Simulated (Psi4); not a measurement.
**GeS (germanium sulfide) at TPSSh/aug-cc-pVTZ**

What is the energy change on altering one bond length of GeS (germanium sulfide) at TPSSh/aug-cc-pVTZ? 

The calculation is run with Psi4 1.11.

### Step 1. The molecule

The species is GeS (2 atoms), meant as a singlet with charge 0. As SMILES, `[S+]#[Ge-]`. Geometry: the measured bond length.

Bond lengths: S1–Ge2 2.012 Å.

### Step 2. A single-point energy at TPSSh/aug-cc-pVTZ

The input, ges.inp:

```
memory 1600 mb

molecule {
  0 1
  S
  Ge 1 R2

  R2 = 2.012086
  symmetry c1
  no_reorient
  no_com
}

set basis aug-cc-pVTZ
set reference rks
set puream true
set e_convergence 1e-09
set d_convergence 1e-08
set scf_type pk
set dft_radial_points 99
set dft_spherical_points 590

e = energy('tpssh')
```

Launch:

```sh
$ psi4 -i ges.inp -o ges.out -n 1
```

ges.out:

```text
[...]
  Running in c1 symmetry.
[...]
  Nuclear repulsion =  134.655641887593276
[...]
  Multiplicity = 1
[...]
  Nalpha       = 24
  Nbeta        = 24
[...]
    Number of basis functions: 109
[...]
   @RKS iter   1: -2473.87386688100059   -2.00041e+00   2.06245e-02 ADIIS/DIIS
[...]
   @RKS iter  12: -2475.26303692792453   -1.00044e-11   2.12920e-09 DIIS
[...]
    Orbital Energies [Eh]
    ---------------------
    Doubly Occupied:
       1A   -398.511314     2A    -88.736167     3A    -49.624258
       4A    -44.116890     5A    -44.116890     6A    -44.113830
       7A     -7.861530     8A     -6.183156     9A     -5.808724
      10A     -5.808724    11A     -5.808518    12A     -4.350630
      13A     -4.350630    14A     -4.341740    15A     -1.185851
      16A     -1.185850    17A     -1.180565    18A     -1.179370
      19A     -1.179370    20A     -0.683504    21A     -0.441616
      22A     -0.273392    23A     -0.273392    24A     -0.270995
[...]
  @RKS Final Energy: -2475.26303692792453
   => Energetics <=
    Nuclear Repulsion Energy =            134.6556418875932764
    One-Electron Energy =               -3712.6362420504997317
    Two-Electron Energy =                1197.1341752936791636
    DFT Exchange-Correlation Energy =     -94.4166120586969413
    Empirical Dispersion Energy =           0.0000000000000000
    VV10 Nonlocal Energy =                  0.0000000000000000
    Total Energy =                      -2475.2630369279240767
[...]
 Multipole Moments:
 ------------------------------------------------------------------------------------
     Multipole            Electronic (a.u.)      Nuclear  (a.u.)        Total (a.u.)
 ------------------------------------------------------------------------------------
 L = 1.  Multiply by 2.5417464519 to convert [e a0] to [Debye]
 Dipole X            :         -0.0000000            0.0000000           -0.0000000
 Dipole Y            :         -0.0000000            0.0000000           -0.0000000
 Dipole Z            :          6.5477488           -5.7319003            0.8158485
 Magnitude           :                                                    0.8158485
[...]
```

Wall time 39 s (1 thread of Intel Xeon 6975P-C (Granite Rapids), shared host); peak memory 1.4 GiB.

### Step 3. The distorted shape: energy and forces at TPSSh/aug-cc-pVTZ

The input, calc.py:

```python
import psi4

psi4.set_memory(1600000000)
psi4.set_num_threads(1)
psi4.core.set_output_file('ges.out', False)

geom = psi4.geometry("""
0 1
S
Ge 1 3.0181
symmetry c1
no_reorient
no_com
""")

psi4.set_options({
    'puream': True,
    'e_convergence': 1e-09,
    'd_convergence': 1e-08,
    'scf_type': 'pk',
    'dft_radial_points': 99,
    'dft_spherical_points': 590,
})

e, wfn = psi4.gradient("tpssh/aug-cc-pVTZ", molecule=geom, return_wfn=True)
print('gradient / Eh bohr^-1')
print(e.np.round(6))
print(f'energy = {wfn.energy():.10f} Eh')
```

Launch:

```sh
$ python calc.py
```

ges.out:

```text
[...]
  Running in c1 symmetry.
[...]
  Nuclear repulsion =   89.771290501653382
[...]
  Multiplicity = 1
[...]
  Nalpha       = 24
  Nbeta        = 24
[...]
    Number of basis functions: 109
[...]
   @RKS iter   1: -2473.83786704055410   -2.50807e+00   1.97031e-02 DIIS/ADIIS
[...]
   @RKS iter  15: -2475.11541348329592   -2.27374e-12   3.29943e-09 DIIS
[...]
    Orbital Energies [Eh]
    ---------------------
    Doubly Occupied:
       1A   -398.577016     2A    -88.737668     3A    -49.686876
       4A    -44.179305     5A    -44.179305     6A    -44.177920
       7A     -7.855120     8A     -6.243343     9A     -5.805050
      10A     -5.801695    11A     -5.801695    12A     -4.409473
      13A     -4.409473    14A     -4.403960    15A     -1.243491
      16A     -1.243491    17A     -1.238880    18A     -1.238880
      19A     -1.237362    20A     -0.604565    21A     -0.487171
      22A     -0.245947    23A     -0.217270    24A     -0.217270
[...]
  @RKS Final Energy: -2475.11541348329592
   => Energetics <=
    Nuclear Repulsion Energy =             89.7712905016533824
    One-Electron Energy =               -3621.3901455519248884
    Two-Electron Energy =                1150.7286984949842008
    DFT Exchange-Correlation Energy =     -94.2252569280083776
    Empirical Dispersion Energy =           0.0000000000000000
    VV10 Nonlocal Energy =                  0.0000000000000000
    Total Energy =                      -2475.1154134832959244
[...]
 Multipole Moments:
 ------------------------------------------------------------------------------------
     Multipole            Electronic (a.u.)      Nuclear  (a.u.)        Total (a.u.)
 ------------------------------------------------------------------------------------
 L = 1.  Multiply by 2.5417464519 to convert [e a0] to [Debye]
 Dipole X            :          0.0000000            0.0000000            0.0000000
 Dipole Y            :          0.0000000            0.0000000            0.0000000
 Dipole Z            :         10.7385705           -8.5977679            2.1408026
 Magnitude           :                                                    2.1408026
[...]
  -Total Gradient:
     Atom            X                  Y                   Z
    ------   -----------------  -----------------  -----------------
       1       -0.000000000000    -0.000000000000    -0.077770497947
       2        0.000000000001     0.000000000002     0.077767816746
[...]
```

Standard output:

```text
gradient / Eh bohr^-1
[[-0.       -0.       -0.07777 ]
 [ 0.        0.        0.077768]]
energy = -2475.1154134833 Eh
```

Wall time 2.2 min (1 thread of Intel Xeon 6975P-C (Granite Rapids), shared host); peak memory 1.4 GiB.

### Step 4. Outcome

At TPSSh/aug-cc-pVTZ:

| quantity | value |
| --- | --- |
| first shape: total energy | -2475.26304 Eh |
| first shape: dipole moment | 2.07 D |
| first shape: HOMO energy | -7.37 eV |
| first shape: LUMO energy | -2.82 eV |
| first shape: HOMO–LUMO gap | 4.56 eV |
| distorted shape: total energy | -2475.11541 Eh |
| distorted shape: dipole moment | 5.44 D |
| distorted shape: HOMO energy | -5.91 eV |
| distorted shape: LUMO energy | -4.49 eV |
| distorted shape: HOMO–LUMO gap | 1.42 eV |
| distorted shape: largest force on an atom | 3.999 eV/Å |
| energy change with the S1–Ge2 bond stretched from 2.012 to 3.018 Å | 4.017 eV |

In words: With the S1–Ge2 bond stretched from 2.012 to 3.018 Å the energy rises by 4.02 eV (93 kcal/mol). The first shape isn't relaxed at this level, so the change isn't measured from a minimum. A restricted reference can't describe the breaking bond well at this length.
